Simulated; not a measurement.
**wB97M-V/def2-SVP (core potential) run of InCl2F (SMILES [F][In]([Cl])[Cl])**

Aim: the electronic atomisation energy of InCl2F at wB97M-V/def2-SVP (core potential), from 4 runs. 

Program for the calculation: unnamed code.

38 further runs of the same task are left out: 7 that didn't finish, 31 set aside as unsound or not needed. Runs told in other sessions of the task aren't counted.

## Step 1: The molecule

InCl2F: 4 atoms, total charge 0, spin state singlet. As SMILES, `[F][In]([Cl])[Cl]`. The shape is that of a PBE0-D4/def2-TZVP optimisation.

Bond lengths: F1–In2 1.926 Å, In2–Cl3 2.285 Å, In2–Cl4 2.285 Å. Angles: F1–In2–Cl3 117.6°, F1–In2–Cl4 117.6°, Cl3–In2–Cl4 124.8°.

## Step 2: A single-point energy at wB97M-V/def2-SVP (core potential)

The input, in.yaml:

```yaml
crystal:
  periodic: [false, false, false]
  atoms:
    - {symbol: F, position_ang: [0.230900, 0.992100, 1.678900]}
    - {symbol: In, position_ang: [0.019100, 0.009200, 0.035600]}
    - {symbol: Cl, position_ang: [1.200200, -1.933300, -0.195800]}
    - {symbol: Cl, position_ang: [-1.394700, 0.871700, -1.539000]}
basis:
  gaussian:
    orbitals: def2-SVP
hamiltonian:
  xc: {name: wB97M-V}
accuracy: high
output: {orbitals: {seedname: orbitals}}
```

Launch:

```sh
$ dft run in.yaml --threads 1 --pin off --max-ram 3480MiB --events-out events.jsonl --progress --plain --runs-dir runs
```

Standard output:

```text
Warning: RAYON_NUM_THREADS=1 ignored (pool sized by the plan → 1); use --threads N
Functional definition: wB97M-V
  name "wB97M-V"
  parameter omega = 0.3/bohr
  parameter cx = 0.15
  parameter cx01 = 1.007
  parameter cx10 = 0.259
  parameter css00 = 0.443
  parameter css04 = -1.437
  parameter css10 = -4.535
  parameter css20 = -3.390
  parameter css43 = 4.278
  parameter cos00 = 1.000
  parameter cos10 = 1.358
  parameter cos20 = 2.924
  parameter cos21 = -8.812
  parameter cos60 = -1.390
  parameter cos61 = 9.142
  parameter b = 6.0
  parameter c = 0.01
  gx(w, u) = 1 - cx + cx01*u + cx10*w
  gss(w, u) = css00 + css04*u^4 + css10*w + css20*w^2 + css43*w^4*u^3
  gos(w, u) = cos00 + cos10*w + (cos20 + cos21*u)*w^2 + (cos60 + cos61*u)*w^6
  exchange = spin_sum(e_x_unif_sr(omega)*gx(b97_w, b97_u_x)) + cx*exact_x_sr(omega) + exact_x_lr(omega)
  correlation = spin_sum(e_c_pw_mod_same_spin*gss(b97_w, b97_u_same))
      + integral(e_c_pw_mod_opposite_spin*gos(b97_w_opposite, b97_u_opposite)) + vv10(b, c)
1561 factors; integrals over basis functions are off by at most 3.4e-9 eV
337 factors; integrals over basis functions are off by at most 1.2e-9 eV
mean field evaluation 1: about -32922.8191 eV, gradient 3.9e1 eV
mean field evaluation 2: about -32921.6239 eV, gradient 5.3e1 eV
mean field evaluation 4: about -32925.9911 eV, gradient 1.2e0 eV
mean field evaluation 8: about -32926.0393 eV, gradient 3.0e-2 eV
mean field evaluation 16: about -32926.0393 eV, gradient 3.0e-5 eV
mean field -32926.03931963 eV, -1210.0096269253 hartree, gradient 5.0e-8 eV, S^2 0.000000; 0 other end points of the search recorded, 0 dependent functions left out
reference -32926.03932522 eV, -1210.0096271308 hartree; 32, 32 occupied and 44, 44 virtual orbitals, 1561 factors
Total energy: -32926.03932522 eV, -1210.0096271308 hartree
```

It took 58 s on 1 thread of Arm Neoverse V2, shared host; peak memory 0.53 GiB.

## Step 3: The Cl atom at the same level

The input, input.yaml:

```yaml
crystal:
  periodic: [false, false, false]
  atoms:
    - symbol: Cl
      position_ang: [0.000000, 0.000000, 0.000000]
basis:
  gaussian: {orbitals: def2-SVP}
magnetization: {spin_polarized: true, initial_magnetization: 1}
hamiltonian: {xc: {name: wB97M-V}}
accuracy: high
```

Run the same way, it converges to -459.96766 Eh (log not shown).

## Step 4: The F atom

The input, job.yaml:

```yaml
crystal:
  periodic: [false, false, false]
  atoms:
    - {symbol: F, position_ang: [0.000000, 0.000000, 0.000000]}
basis:
  gaussian:
    orbitals: def2-SVP
hamiltonian:
  xc: {name: wB97M-V}
accuracy: high
magnetization:
  spin_polarized: true
  initial_magnetization: 1
```

Run the same way, it converges to -99.61431 Eh (log not shown).

## Step 5: The In atom, same level

The input, input.yaml:

```yaml
crystal:
  periodic: [false, false, false]
  atoms:
    - {symbol: In, position_ang: [0.000000, 0.000000, 0.000000]}
basis:
  gaussian: {orbitals: def2-SVP}
total_charge: 0
magnetization: {spin_polarized: true, initial_magnetization: 1}
hamiltonian: {xc: {name: wB97M-V}}
accuracy: high
```

Run the same way, it converges to -190.05597 Eh (log not shown).

## Step 6: What came out

At wB97M-V/def2-SVP (core potential):

```
                     quantity           value
       molecule: total energy  -1210.00963 Eh
        molecule: HOMO energy       -11.68 eV
        molecule: LUMO energy        -0.78 eV
      molecule: HOMO–LUMO gap        10.90 eV
        Cl atom: total energy   -459.96766 Eh
                Cl atom: ⟨S²⟩           0.751
         F atom: total energy    -99.61431 Eh
                 F atom: ⟨S²⟩           0.751
        In atom: total energy   -190.05597 Eh
                In atom: ⟨S²⟩           0.752
electronic atomisation energy       10.994 eV
```

Taking the molecule apart into free atoms costs 10.99 eV (1061 kJ/mol), before zero-point energy and without spin-orbit coupling.
